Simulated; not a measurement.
# Sb3P2W: from a guess to a relaxed structure, part 2 of 4

Where does this trial cell of Sb3P2W go when cell and atoms are let free?

DFT PBE, scalar-relativistic, plane waves, PAW.

### 3 Rough relaxation on the coarse mesh

input.yaml

```yaml
crystal:
  lattice:
    - [5.76623286, 0.0, 0.0]
    - [-2.88311643, 4.99370414, 0.0]
    - [0.0, 0.0, 6.12746546]
  atoms:
    - { symbol: Sb, position: [0.0, 0.0, 0.0] }
    - { symbol: Sb, position: [0.33333333, 0.66666667, 0.5] }
    - { symbol: Sb, position: [0.66666667, 0.33333333, 0.5] }
    - { symbol: P, position: [0.33333333, 0.66666667, 0.0] }
    - { symbol: P, position: [0.66666667, 0.33333333, 0.0] }
    - { symbol: W, position: [0.0, 0.0, 0.5] }
basis:
  ecutwfc: 420
kpoints:
  mp_grid: { grid: [3, 3, 4] }
hamiltonian:
  xc: pbe
scf:
  occupations: { method: gaussian, width: 0.1 }
  lower_state_search: "off"
output:
  forces: true
  stress: true
  eigenvalues: true
relax:
  adjacent_minimum: "off"
  f_tol: 0.04
  max_steps: 70
  cell: { stress_tol: 0.4 }
```

Launch:

```
$ dft run input.yaml --threads 1 --pin off --max-ram 2560MiB --backend cpu --events-out ev --progress --plain --runs-dir out
```

Standard output:

```text
Warning: RAYON_NUM_THREADS=1 ignored (pool sized by the plan → 1); use --threads N
Engine: dft, x86_64-unknown-linux-gnu
Pseudopotentials: kind: paw
Pseudopotential: Sb, paw, valence charge 15, recommended cutoff 420 eV (normal), Sb.paw
Pseudopotential: P, paw, valence charge 5, recommended cutoff 420 eV (normal), P.paw
Pseudopotential: W, paw, valence charge 14, recommended cutoff 420 eV (normal), W.paw
Functional definition: PBE
  parameter kappa = 0.804
  parameter beta = 0.06672455060314922
  exchange = pbe_x(kappa = kappa, mu = beta*pi^2/3)
  correlation = pbe_c(beta = beta)
Crystal: 6 atoms, lattice volume = 176.440 Å³
Basis set: ecut = 420 eV, 3465 PW (Γ), exchange–correlation on 80×80×90 points (8 copies of the dense FFT grid, shifted against one another)
Bands: 42, of which v1, the nominal top of the filled ones, is band 35 counted from 1 (34 counted from 0)
Symmetry: 24 space group operations
Space group: P6/mmm (ITA 191), of the structure as read, at distance tolerance 5.6e-5 Å
k-points: 9 of 36
Non-local potential: Sb, projectors of the file, l = 0: 2, l = 1: 2, l = 2: 2, l = 3: 2
Non-local potential: P, projectors of the file, l = 0: 2, l = 1: 2, l = 2: 2
Non-local potential: W, projectors of the file, l = 0: 3, l = 1: 2, l = 2: 2, l = 3: 1
PAW form: soft (Blöchl's): semilocal exchange-correlation on the pseudo side does not see the compensation charge
PAW one-centre angular grid: Sb, 590 points (default); XC on 64 Gauss nodes
PAW one-centre angular grid: P, 110 points (default); XC on 64 Gauss nodes
PAW one-centre angular grid: W, 590 points (default); XC on 64 Gauss nodes
Initial density: superposition of atomic densities (neutral atoms: chi_scale 0, normalization atom), corrected by the library's trained network
Initial wavefunctions: pseudopotential atomic-orbital guess
Functional: x = pbe(κ = 0.804, μ = 0.2195149727645171), c = pbe(β = 0.06672455060314922)
SCF iter   1: F=—  HF=-31342.715729 eV  |F-HF|=—  |Δ(HF+E_count)|=         —  Δρ=9.58e-3  dr2=7.69e-1  ethr=1.77e-3  ⟨swp⟩=8.1  Hψ=1619  notcnv=0
preconditioner: auto → Kerker (q_TF=auto, 2.333 Å⁻¹)  [metal: Δε(μ)=0.095 eV  Ē_g=5.560 eV  σ=0.100 eV  W_gap=0.48  n_scr=28 (ndim 8)  ℏωp=15.6 eV  f_vac=0.000  D(μ)=6.93/eV (n_scr^D=58)]
SCF iter   2: F=—  HF=-31342.671402 eV  |F-HF|=—  |Δ(HF+E_count)|=   4.43e-2  Δρ=4.39e-3  dr2=1.74e-1  ethr=1.11e-3  ⟨swp⟩=1.2  Hψ=460  notcnv=0
SCF iter   3: F=—  HF=-31342.652666 eV  |F-HF|=—  |Δ(HF+E_count)|=   1.87e-2  Δρ=1.29e-3  dr2=5.72e-3  ethr=2.52e-4  ⟨swp⟩=1.9  Hψ=425  notcnv=0
SCF iter   4: F=—  HF=-31342.651578 eV  |F-HF|=—  |Δ(HF+E_count)|=   1.09e-3  Δρ=3.32e-4  dr2=5.70e-4  ethr=8.29e-6  ⟨swp⟩=2.0  Hψ=467  notcnv=0
SCF iter   5: F=—  HF=-31342.651545 eV  |F-HF|=—  |Δ(HF+E_count)|=   3.36e-5  Δρ=1.85e-4  dr2=1.46e-4  ethr=8.26e-7  ⟨swp⟩=2.0  Hψ=475  notcnv=0
SCF iter   6: F=—  HF=-31342.651538 eV  |F-HF|=—  |Δ(HF+E_count)|=   6.75e-6  Δρ=4.10e-5  dr2=6.92e-6  ethr=2.11e-7  ⟨swp⟩=1.7  Hψ=391  notcnv=0
SCF iter   7: F=—  HF=-31342.651568 eV  |F-HF|=—  |Δ(HF+E_count)|=   2.95e-5  Δρ=7.66e-6  dr2=1.90e-7  ethr=1.00e-8  ⟨swp⟩=2.0  Hψ=523  notcnv=0  defer=2
SCF iter   8: F=-31342.651568 eV  HF=-31342.651568 eV  |F-HF|=1.53e-9  |Δ(HF+E_count)|=   3.11e-8  Δρ=1.56e-6  dr2=5.18e-9  ethr=1.45e-10  ⟨swp⟩=10.1  Hψ=1683  notcnv=0
SCF 1 converged in 8 iterations: F = -31342.651568 eV  dr2 = 5.18e-9
relax step   1: F+E_penalty+E_count = -31342.65156766 eV  Δ(F+E_penalty+E_count) = +0.000e0 eV  max|allowed force component| = 7.710e-17 eV/Å  Δτ_max = 0.0000 Å  P = -15.526 GPa  Ω = 176.440 Å³  (8 SCF iters, dr2 threshold 1.00e-7 eV, accepted)
Crystal: 6 atoms, lattice volume = 152.105 Å³
Basis set: ecut = 420 eV, 2989 PW (Γ), exchange–correlation on 80×80×90 points (8 copies of the dense FFT grid, shifted against one another)
Initial density: handed on by an earlier stage of this run
Initial wavefunctions: those handed on with the density
iter 1 solved again at ethr=4.90e-4 eV; its pass at ethr=3.10e-3 eV (dr2=3.38e-1 eV) is discarded
SCF iter   1: F=—  HF=-31344.858079 eV  |F-HF|=—  |Δ(HF+E_count)|=         —  Δρ=7.30e-3  dr2=3.33e-1  ethr=4.90e-4  ⟨swp⟩=1.4  Hψ=1947  notcnv=0
preconditioner: auto → Kerker (q_TF=auto, 2.392 Å⁻¹)  [metal: Δε(μ)=0.077 eV  Ē_g=6.195 eV  σ=0.100 eV  W_gap=0.41  n_scr=28 (ndim 8)  ℏωp=16.8 eV  f_vac=0.000  D(μ)=8.00/eV (n_scr^D=70)]
SCF iter   2: F=—  HF=-31344.839344 eV  |F-HF|=—  |Δ(HF+E_count)|=   1.87e-2  Δρ=3.51e-3  dr2=8.06e-2  ethr=4.83e-4  ⟨swp⟩=1.7  Hψ=389  notcnv=0
SCF iter   3: F=—  HF=-31344.832803 eV  |F-HF|=—  |Δ(HF+E_count)|=   6.54e-3  Δρ=8.36e-4  dr2=1.34e-3  ethr=1.17e-4  ⟨swp⟩=1.4  Hψ=389  notcnv=0
SCF iter   4: F=—  HF=-31344.832734 eV  |F-HF|=—  |Δ(HF+E_count)|=   6.85e-5  Δρ=1.69e-4  dr2=5.84e-5  ethr=1.94e-6  ⟨swp⟩=2.0  Hψ=490  notcnv=0
SCF iter   5: F=—  HF=-31344.832788 eV  |F-HF|=—  |Δ(HF+E_count)|=   5.33e-5  Δρ=4.87e-5  dr2=4.38e-6  ethr=8.46e-8  ⟨swp⟩=2.0  Hψ=522  notcnv=0
SCF iter   6: F=-31344.832789 eV  HF=-31344.832789 eV  |F-HF|=1.78e-7  |Δ(HF+E_count)|=   1.21e-6  Δρ=1.44e-5  dr2=3.19e-7  ethr=8.70e-10  ⟨swp⟩=8.3  Hψ=1769  notcnv=0
SCF 2 converged in 6 iterations: F = -31344.832789 eV  dr2 = 3.19e-7
relax step   2: F+E_penalty+E_count = -31344.83278856 eV  Δ(F+E_penalty+E_count) = -2.181e0 eV  max|allowed force component| = 2.930e-16 eV/Å  Δτ_max = 0.0000 Å  P = -12.362 GPa  Ω = 152.105 Å³  energy of the carried Pulay correction = +4.073e-3 eV  (6 SCF iters, dr2 threshold 6.00e-7 eV, accepted)
Crystal: 6 atoms, lattice volume = 131.080 Å³
Basis set: ecut = 420 eV, 2545 PW (Γ), exchange–correlation on 80×80×90 points (8 copies of the dense FFT grid, shifted against one another)
iter 1 solved again at ethr=5.38e-4 eV; its pass at ethr=3.10e-3 eV (dr2=3.71e-1 eV) is discarded
SCF iter   1: F=—  HF=-31346.036479 eV  |F-HF|=—  |Δ(HF+E_count)|=         —  Δρ=8.82e-3  dr2=3.68e-1  ethr=5.38e-4  ⟨swp⟩=1.3  Hψ=1962  notcnv=0
preconditioner: auto → Kerker (q_TF=auto, 2.452 Å⁻¹)  [metal: Δε(μ)=0.034 eV  Ē_g=6.950 eV  σ=0.100 eV  W_gap=0.19  n_scr=28 (ndim 8)  ℏωp=18.1 eV  f_vac=0.000  D(μ)=9.75/eV (n_scr^D=108)]
SCF iter   2: F=—  HF=-31346.013172 eV  |F-HF|=—  |Δ(HF+E_count)|=   2.33e-2  Δρ=4.57e-3  dr2=9.79e-2  ethr=5.34e-4  ⟨swp⟩=1.3  Hψ=385  notcnv=0
SCF iter   3: F=—  HF=-31346.004249 eV  |F-HF|=—  |Δ(HF+E_count)|=   8.92e-3  Δρ=8.44e-4  dr2=1.43e-3  ethr=1.42e-4  ⟨swp⟩=1.7  Hψ=393  notcnv=0
SCF iter   4: F=—  HF=-31346.004308 eV  |F-HF|=—  |Δ(HF+E_count)|=   5.96e-5  Δρ=2.28e-4  dr2=1.02e-4  ethr=2.07e-6  ⟨swp⟩=2.0  Hψ=474  notcnv=0
SCF iter   5: F=—  HF=-31346.004340 eV  |F-HF|=—  |Δ(HF+E_count)|=   3.14e-5  Δρ=5.39e-5  dr2=5.06e-6  ethr=1.47e-7  ⟨swp⟩=2.1  Hψ=515  notcnv=0
SCF iter   6: F=-31346.004340 eV  HF=-31346.004341 eV  |F-HF|=1.16e-7  |Δ(HF+E_count)|=   6.92e-7  Δρ=1.17e-5  dr2=2.15e-7  ethr=8.70e-10  ⟨swp⟩=8.9  Hψ=1664  notcnv=0
SCF 3 converged in 6 iterations: F = -31346.004340 eV  dr2 = 2.15e-7
relax step   3: F+E_penalty+E_count = -31346.00434040 eV  Δ(F+E_penalty+E_count) = -1.172e0 eV  max|allowed force component| = 1.449e-16 eV/Å  Δτ_max = 0.0000 Å  P = -4.066 GPa  Ω = 131.080 Å³  energy of the carried Pulay correction = +8.112e-3 eV  (6 SCF iters, dr2 threshold 6.00e-7 eV, accepted)
Crystal: 6 atoms, lattice volume = 122.540 Å³
Basis set: ecut = 420 eV, 2425 PW (Γ), exchange–correlation on 80×80×90 points (8 copies of the dense FFT grid, shifted against one another)
iter 1 solved again at ethr=1.42e-4 eV; its pass at ethr=3.10e-3 eV (dr2=9.80e-2 eV) is discarded
SCF iter   1: F=—  HF=-31346.081187 eV  |F-HF|=—  |Δ(HF+E_count)|=         —  Δρ=5.05e-3  dr2=9.82e-2  ethr=1.42e-4  ⟨swp⟩=1.1  Hψ=1989  notcnv=0
preconditioner: auto → Kerker (q_TF=auto, 2.479 Å⁻¹)  [metal: Δε(μ)=0.070 eV  Ē_g=7.325 eV  σ=0.100 eV  W_gap=0.36  n_scr=22 (ndim 8)  ℏωp=18.7 eV  f_vac=0.000  D(μ)=7.63/eV (n_scr^D=70)]
SCF iter   2: F=—  HF=-31346.073680 eV  |F-HF|=—  |Δ(HF+E_count)|=   7.51e-3  Δρ=2.75e-3  dr2=2.84e-2  ethr=1.42e-4  ⟨swp⟩=1.0  Hψ=378  notcnv=0
SCF iter   3: F=—  HF=-31346.070406 eV  |F-HF|=—  |Δ(HF+E_count)|=   3.27e-3  Δρ=4.43e-4  dr2=2.81e-4  ethr=4.11e-5  ⟨swp⟩=1.8  Hψ=407  notcnv=0
SCF iter   4: F=—  HF=-31346.070433 eV  |F-HF|=—  |Δ(HF+E_count)|=   2.68e-5  Δρ=9.64e-5  dr2=1.47e-5  ethr=4.07e-7  ⟨swp⟩=2.1  Hψ=522  notcnv=0
SCF iter   5: F=—  HF=-31346.070433 eV  |F-HF|=—  |Δ(HF+E_count)|=   8.13e-7  Δρ=3.06e-5  dr2=1.32e-6  ethr=2.13e-8  ⟨swp⟩=2.0  Hψ=618  notcnv=0
SCF iter   6: F=-31346.070433 eV  HF=-31346.070434 eV  |F-HF|=4.02e-8  |Δ(HF+E_count)|=   5.01e-8  Δρ=7.58e-6  dr2=8.79e-8  ethr=8.70e-10  ⟨swp⟩=7.1  Hψ=1498  notcnv=0
SCF 4 converged in 6 iterations: F = -31346.070433 eV  dr2 = 8.79e-8
relax step   4: F+E_penalty+E_count = -31346.07043349 eV  Δ(F+E_penalty+E_count) = -6.609e-2 eV  max|allowed force component| = 6.052e-16 eV/Å  Δτ_max = 0.0000 Å  P = +2.016 GPa  Ω = 122.540 Å³  energy of the carried Pulay correction = +9.913e-3 eV  (6 SCF iters, dr2 threshold 6.00e-7 eV, accepted)
Crystal: 6 atoms, lattice volume = 125.224 Å³
Basis set: ecut = 420 eV, 2509 PW (Γ), exchange–correlation on 80×80×90 points (8 copies of the dense FFT grid, shifted against one another)
iter 1 solved again at ethr=1.84e-5 eV; its pass at ethr=3.10e-3 eV (dr2=1.27e-2 eV) is discarded
SCF iter   1: F=—  HF=-31346.091373 eV  |F-HF|=—  |Δ(HF+E_count)|=         —  Δρ=1.86e-3  dr2=1.27e-2  ethr=1.84e-5  ⟨swp⟩=1.2  Hψ=2072  notcnv=0
preconditioner: auto → Resta (q_TF=auto, 2.470 Å⁻¹)  ε∞=7.5  [insulator: Δε(μ)=0.144 eV  Ē_g=7.238 eV  σ=0.100 eV  W_gap=0.58  n_scr=28 (ndim 8)  ℏωp=18.5 eV  f_vac=0.000  D(μ)=8.74/eV (n_scr^D=84)  ε∞_Penn≈7.5]
SCF iter   2: F=—  HF=-31346.090199 eV  |F-HF|=—  |Δ(HF+E_count)|=   1.17e-3  Δρ=9.85e-4  dr2=3.26e-3  ethr=1.84e-5  ⟨swp⟩=1.0  Hψ=378  notcnv=0
SCF iter   3: F=—  HF=-31346.089739 eV  |F-HF|=—  |Δ(HF+E_count)|=   4.60e-4  Δρ=1.26e-4  dr2=2.31e-5  ethr=4.72e-6  ⟨swp⟩=2.0  Hψ=411  notcnv=0
SCF iter   4: F=—  HF=-31346.089771 eV  |F-HF|=—  |Δ(HF+E_count)|=   3.15e-5  Δρ=2.76e-5  dr2=1.13e-6  ethr=3.34e-8  ⟨swp⟩=2.1  Hψ=537  notcnv=0
iter 5 did not close the SCF: its close was put off for the readings that it lacked (scf_convergence_deferred on its scf_iter line)
SCF iter   5: F=-31346.089771 eV  HF=-31346.089771 eV  |F-HF|=6.74e-9  |Δ(HF+E_count)|=   1.32e-7  Δρ=7.29e-6  dr2=6.55e-8  ethr=1.63e-9  ⟨swp⟩=2.0  Hψ=624  notcnv=0
SCF iter   6: F=-31346.089771 eV  HF=-31346.089771 eV  |F-HF|=1.41e-9  |Δ(HF+E_count)|=   7.34e-9  Δρ=1.87e-6  dr2=4.34e-9  ethr=9.49e-11  ⟨swp⟩=3.8  Hψ=1521  notcnv=0
SCF 5 converged in 6 iterations: F = -31346.089771 eV  dr2 = 4.34e-9
relax step   5: F+E_penalty+E_count = -31346.08977079 eV  Δ(F+E_penalty+E_count) = -1.934e-2 eV  max|allowed force component| = 1.480e-16 eV/Å  Δτ_max = 0.0000 Å  P = -0.140 GPa  Ω = 125.224 Å³  energy of the carried Pulay correction = +9.337e-3 eV  (6 SCF iters, dr2 threshold 6.00e-7 eV, accepted)
Basis set: ecut = 420 eV, 2509 PW (Γ), exchange–correlation on 72×72×80 points (8 copies of the dense FFT grid, shifted against one another)
Initial wavefunctions: pseudopotential atomic-orbital guess (no wavefunctions were taken with the density)
iter 1 solved again at ethr=3.88e-7 eV; its pass at ethr=3.10e-3 eV (dr2=2.68e-4 eV) is discarded
SCF iter   1: F=—  HF=-31346.083401 eV  |F-HF|=—  |Δ(HF+E_count)|=         —  Δρ=2.56e-4  dr2=9.29e-6  ethr=3.88e-7  ⟨swp⟩=3.6  Hψ=2664  notcnv=0
preconditioner: auto → Resta (q_TF=auto, 2.470 Å⁻¹)  ε∞=7.5  [insulator: Δε(μ)=0.138 eV  Ē_g=7.231 eV  σ=0.100 eV  W_gap=0.55  n_scr=28 (ndim 8)  ℏωp=18.5 eV  f_vac=0.000  D(μ)=8.67/eV (n_scr^D=84)  ε∞_Penn≈7.5]
SCF iter   2: F=—  HF=-31346.083426 eV  |F-HF|=—  |Δ(HF+E_count)|=   2.49e-5  Δρ=1.36e-4  dr2=2.66e-6  ethr=1.35e-8  ⟨swp⟩=2.3  Hψ=597  notcnv=0
SCF iter   3: F=—  HF=-31346.083430 eV  |F-HF|=—  |Δ(HF+E_count)|=   3.97e-6  Δρ=8.13e-6  dr2=3.99e-8  ethr=3.85e-9  ⟨swp⟩=2.0  Hψ=698  notcnv=0
SCF iter   4: F=—  HF=-31346.083430 eV  |F-HF|=—  |Δ(HF+E_count)|=   2.71e-8  Δρ=1.85e-6  dr2=4.83e-9  ethr=5.78e-11  ⟨swp⟩=2.0  Hψ=514  notcnv=0
iter 5 did not close the SCF: its close was put off for the readings that it lacked (scf_convergence_deferred on its scf_iter line)
SCF iter   5: F=-31346.083430 eV  HF=-31346.083430 eV  |F-HF|=3.64e-11  |Δ(HF+E_count)|=  9.13e-10  Δρ=2.20e-7  dr2=8.59e-11  ethr=6.99e-12  ⟨swp⟩=2.6  Hψ=533  notcnv=0
SCF iter   6: F=-31346.083430 eV  HF=-31346.083430 eV  |F-HF|=2.18e-11  |Δ(HF+E_count)|=  7.28e-12  Δρ=4.18e-8  dr2=2.57e-12  ethr=1.00e-12  ⟨swp⟩=4.9  Hψ=1241  notcnv=0
SCF 6 converged in 6 iterations: F = -31346.083430 eV  dr2 = 2.57e-12
relax step   6: F+E_penalty+E_count = -31346.08342954 eV  Δ(F+E_penalty+E_count) = +6.341e-3 eV  max|allowed force component| = 1.442e-16 eV/Å  Δτ_max = 0.0000 Å  P = -0.163 GPa  Ω = 125.224 Å³  stress off target by 3.32e-1 GPa  SCF on the basis re-selected at this cell (its energy is not comparable with the rows above)  (6 SCF iters)
basis re-selected at this cell: Δ(F+E_penalty+E_count) = +6.341e-3 eV, ΔP = -0.023 GPa vs the last step (what re-selecting the basis moved, of the pressure what is left beyond the Pulay correction that the steps carried, after the strain that the cell walked since its last selection, with what the two solves' SCF thresholds leave and, on support functions, any second-order correction that the steps lacked; it is no measure of the basis error at this ecutwfc). The dense FFT grid was sized anew with the basis: this SCF ran on 36×36×40 points, the steps before it on 40×40×45, so part of this shift can come from that change (see relax.cell in the input reference). This SCF's stress stands 3.32e-1 GPa from its target on what of the cell is left free (relax.cell.stress_tol is 4.00e-1 GPa) and its largest allowed force component is 1.44e-16 eV/Å (relax.f_tol is 4.00e-2 eV/Å): within both
SCF converged after 6 iterations
Free energy (F): -31346.083430 eV
Harris-Foulkes:  -31346.083430 eV  (|F-HF|=2.18e-11)
Internal energy: -31346.040054 eV  (E = F + TS)
E sigma→0 (E₀):  -31346.061742 eV
Entropy (-TS):   -0.043376 eV (-7.229 meV/atom)
Fermi energy:    12.849526 eV
--- Per-component energies (eV) ---
  E_band       = -527.714476
  E_kinetic    = 1208.701682
  E_local      = -5705.506879  (includes V_loc(G=0)·N_el)
  E_nonlocal   = 1160.282993
  E_hartree    = 2543.044957
  E_xc         = -803.129789
  E_vxc        = -646.873287  (∫ρ·V_xc dr)
  E_paw        = -23431.451237  (= ΣΔE_a)
  E_vpaw       = -1630.408744  (= ΣTr[D̂ρ^β])
  E_aug_tail   = -0.000058  (compensation charges beyond the density's cutoff)
  E_ewald      = -6317.981722
  E_smearing   = -0.043376  (= −TS)
  E_closure    = 0.000000  (closes the sum)
  Σ components = -31346.083430   (vs F -31346.083430, Δ=0.00e0)
--- Forces (eV/Å), atoms counted from 1 ---
  atom   1  Sb     0.00000000    -0.00000000     0.00000000
  atom   2  Sb    -0.00000000     0.00000000     0.00000000
  atom   3  Sb     0.00000000    -0.00000000     0.00000000
  atom   4  P     -0.00000000     0.00000000     0.00000000
  atom   5  P      0.00000000    -0.00000000     0.00000000
  atom   6  W      0.00000000    -0.00000000     0.00000000
  max |Σ_I F_I| component: 4.63e-17 eV/Å
--- Stress (GPa, compression-positive) ---
       -0.331707       0.000000       0.000000
        0.000000      -0.331707       0.000000
        0.000000       0.000000       0.174995
  P = ⅓ Tr σ = -0.1628 GPa (-1.628 kbar)
--- Band table (eV; the first three rows and the last of 9) ---
  k-point 0: bands = ["-61.0547", "-25.3925", "-25.2778", "-25.2778", "-16.5134", "-16.5134", "-16.4400", "-16.3790", "-16.3790", "-16.3666", "-16.3666", "-16.3363", "-16.3363", "-16.3287", "-16.3222", "-16.3192", "-16.3192", "-16.2787", "-16.2787", "-0.9968", "2.2271", "3.4735", "5.2149", "6.3575", "7.4948", "7.4948", "7.6883", "8.9203", "8.9203", "9.7634", "10.0177", "10.0177", "12.0666", "12.0666", "12.3981", "13.3908", "13.3908", "13.8503", "15.7121", "15.9006", "15.9006", "16.6562"]
  k-point 1: bands = ["-61.0547", "-25.3960", "-25.2779", "-25.2779", "-16.5135", "-16.5135", "-16.4395", "-16.3789", "-16.3789", "-16.3666", "-16.3666", "-16.3343", "-16.3343", "-16.3283", "-16.3208", "-16.3208", "-16.3126", "-16.2786", "-16.2786", "-0.7164", "1.4614", "3.6815", "5.2606", "6.5093", "7.6978", "7.6978", "7.7679", "8.8748", "8.8748", "9.5813", "9.5813", "10.5951", "11.5974", "12.1330", "12.1330", "13.3233", "13.3233", "13.9427", "15.4841", "15.6843", "15.6843", "17.8933"]
  k-point 2: bands = ["-61.0547", "-25.3996", "-25.2780", "-25.2780", "-16.5137", "-16.5137", "-16.4390", "-16.3788", "-16.3788", "-16.3666", "-16.3666", "-16.3317", "-16.3317", "-16.3280", "-16.3231", "-16.3231", "-16.3031", "-16.2784", "-16.2784", "-0.1386", "0.5109", "3.9958", "5.5663", "5.6663", "8.0195", "8.0195", "8.5679", "8.8300", "8.8300", "9.0547", "9.0547", "11.2962", "11.3715", "12.2306", "12.2306", "13.2082", "13.2082", "14.1834", "14.9693", "15.3427", "15.6129", "15.6129"]
  k-point 8: bands = ["-61.0547", "-25.3996", "-25.2781", "-25.2781", "-16.5131", "-16.5131", "-16.4326", "-16.4197", "-16.4197", "-16.3854", "-16.3513", "-16.3513", "-16.3314", "-16.3314", "-16.3164", "-16.3023", "-16.2870", "-16.2870", "-16.2167", "1.8254", "1.8254", "2.4617", "2.4617", "2.8128", "6.2267", "9.2673", "9.6782", "9.6782", "10.4470", "10.9295", "10.9295", "11.7672", "11.7672", "12.0291", "12.0291", "14.4054", "14.4054", "14.6025", "15.0523", "15.2476", "15.2476", "17.0565"]
--- Relaxed structure (5 steps of the walk, 5 accepted, 1 SCFs on fresh bases) ---
  F+E_penalty+E_count = -31346.08342954 eV   max|allowed force component| = 1.442e-16 eV/Å   (the final SCF, on the basis selected at the relaxed cell)
  cell:  # Å, volume = 125.2235 Å³
    - [5.117550140747749, 3.300016613520954e-34, 0.0]
    - [-2.5587750703738745, 4.431928427028181, 0.0]
    - [0.0, 0.0, 5.521169082060913]
  atoms:
    - { symbol: Sb, position: [1.4955765319855665e-35, 4.7539383190494804e-35, 0.0] }
    - { symbol: Sb, position: [0.3333333333333333, 0.6666666666666666, 0.5] }
    - { symbol: Sb, position: [0.6666666666666666, 0.3333333333333333, 0.5] }
    - { symbol: P, position: [0.3333333333333333, 0.6666666666666666, 0.0] }
    - { symbol: P, position: [0.6666666666666666, 0.3333333333333333, 0.0] }
    - { symbol: W, position: [2.717485300407981e-35, -1.2842329149206906e-34, 0.5] }
```

Wall time 49 s (1 thread of Intel Xeon at 2.50GHz (Skylake/Cascade Lake), shared host); peak memory 0.48 GiB.

Relaxation path:

```
step  energy from step 1 (eV/cell)  largest force component (eV/Å)  pressure (GPa)  volume (Å³)
   1                        0.0000                          0.0000          -15.53       176.44
   2                       -2.1812                          0.0000          -12.36       152.10
   3                       -3.3528                          0.0000           -4.07       131.08
   4                       -3.4189                          0.0000            2.02       122.54
   5                       -3.4382                          0.0000           -0.14       125.22
   6                       -3.4319                          0.0000           -0.16       125.22
```

Step 1 is the start. Step 6 repeats the geometry before it on a plane-wave basis chosen anew for that cell, so its energy need not be comparable with the rows above.

|  | before | after | change |
| --- | --- | --- | --- |
| a (Å) | 5.766 | 5.118 | -11.2 % |
| b (Å) | 5.766 | 5.118 | -11.2 % |
| c (Å) | 6.127 | 5.521 | -9.9 % |
| volume (Å³/atom) | 29.41 | 20.87 | -29.0 % |
| shortest distance (Å) | 3.064 | 2.761 | -9.9 % |
| space group (0.01 Å) | P6/mmm | P6/mmm | same |

The run keeps the 24 symmetry operations of the start, so it could not have lowered the symmetry.

(Continued in part 3 of 4.)
